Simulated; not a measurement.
# GaSiHO (singlet): the correlation ladder at a displaced geometry (v2), cc-pVDZ

An exercise on one series of results from a longer session: the logs are not shown, and one member is left open.

The runs use an electronic-structure code, Gaussian basis; cc-pVDZ, core rule «outside noble gas», up to 20 orbitals frozen.

To be run: UHF; CCSD(T) on RHF; CCSD(T) on UHF; BCCD(T) on RHF; CISD; CCSDT(Q) on RHF; CCSDT(Q) on UHF; CASSCF and MRCISD+Q, 8 electrons in 8 orbitals; CASSCF and MRCISD+Q(relaxed), 8 electrons in 8 orbitals; CASSCF and NEVPT2, 8 electrons in 8 orbitals.

23 further runs of the same task are left out: 2 for a known fault of the program, 15 that didn't finish, 6 set aside as unsound or not needed.

## The system

The geometry is a PBE0/def2-TZVP stationary point (not a proven minimum) with its atoms shifted at random (size 0.100 Å). No spin-orbit coupling is included. The filled d shell of Ga may be among the frozen orbitals whatever the setting's name suggests; the logs give the count.

4 atoms, charge 0, spin multiplicity 1.

Atoms are counted from 1 here; the program's logs count them from 0.

Bond lengths: O1–Ga2 1.726 Å, O1–H4 0.974 Å, Ga2–Si3 2.345 Å. Angles: Ga2–O1–H4 172.7°, O1–Ga2–Si3 172.6°.

The first run:

File in.yaml:

```yaml
crystal:
  periodic: [false, false, false]
  atoms:
    - {symbol: O, position_ang: [0.064568, 0.023749, 1.202116]}
    - {symbol: Ga, position_ang: [-0.100306, 0.032123, -0.515990]}
    - {symbol: Si, position_ang: [-0.023685, -0.000301, -2.859370]}
    - {symbol: H, position_ang: [0.059423, -0.055571, 2.173244]}
basis:
  gaussian: {orbitals: cc-pVDZ}
magnetization: {spin_polarized: true, initial_magnetization: 0}
hamiltonian: {xc: hf}
output: {orbitals: {seedname: orbitals}}
```

Started as:

```console
$ dft run in.yaml --threads 1 --pin off --events-out ev --progress --plain --max-ram 2393MiB
```

Among the steps run: UHF; CCSD(T) on RHF; CCSD(T) on UHF; BCCD(T) on RHF; CISD; CCSDT(Q) on RHF; CCSDT(Q) on UHF; CASSCF and MRCISD+Q, 8 electrons in 8 orbitals; CASSCF and MRCISD+Q(relaxed), 8 electrons in 8 orbitals; CASSCF and NEVPT2, 8 electrons in 8 orbitals.

One table of the session follows, with a row left open; its other results are not shown here.

It belongs to the step «Misses and costs». 

```
   method  from RCCSDT(Q) (kcal/mol)
      RHF                    +226.94
      UHF                    +203.43
     RMP2                     +31.21
     UMP2                          ?
    RCCSD                     +12.36
    UCCSD                      -1.36
 RCCSD(T)                      +5.10
 UCCSD(T)                      -8.73
  BCCD(T)                      +5.02
   RCCSDT                      +2.24
   UCCSDT                     -13.74
RCCSDT(Q)                          0
UCCSDT(Q)                     -16.14
```

Estimate the missing values for UMP2.

**Answer.** from RCCSDT(Q) (kcal/mol): +16.37. In the column «from RCCSDT(Q) (kcal/mol)» it lies between RCCSD (+12.36) and RMP2 (+31.21).

Not comparable, so not listed: CISD (they don't share determinant, frozen orbitals or solution with the rows shown, or repeat one).

To keep in mind: The report flags that the cluster equations may have other roots. Left out of the table: CASSCF frontier, NEVPT2 frontier, MRCISD frontier, MRCISD+Q frontier (the active space lost an orbital or holds another state than full CI finds). Left out of the table: MRCISD+Q(relaxed) frontier (another determinant or state than the rows shown). The program flags RCCSD(T), UCCSD(T), RCCSDT(Q), UCCSDT(Q) as in doubt, so the zero of the table is itself unsure. Warnings: restricted reference is unstable; spin contamination; large T1 diagnostic. Restricted and unrestricted rows rest on different reference determinants; where their highest levels disagree by more than a few hundredths of an eV, they describe different states and don't form one ladder. Warnings in the runs' records: passed over end, large orbital response.

Cost: 10 timed runs behind this (inputs of 4 atoms) took 11 s to 9.9 min of wall time each (median 2 min), on one thread of Arm Neoverse N1. For example: BCCD(T)/cc-pVDZ, 22 s; CCSD(T)/cc-pVDZ (2 runs), 28 s to 2.7 min each; CCSDT(Q)/cc-pVDZ (2 runs), 2.6 to 9.9 min each. Each time covers all that its run computed. The hosts were shared, and the program was a development build.
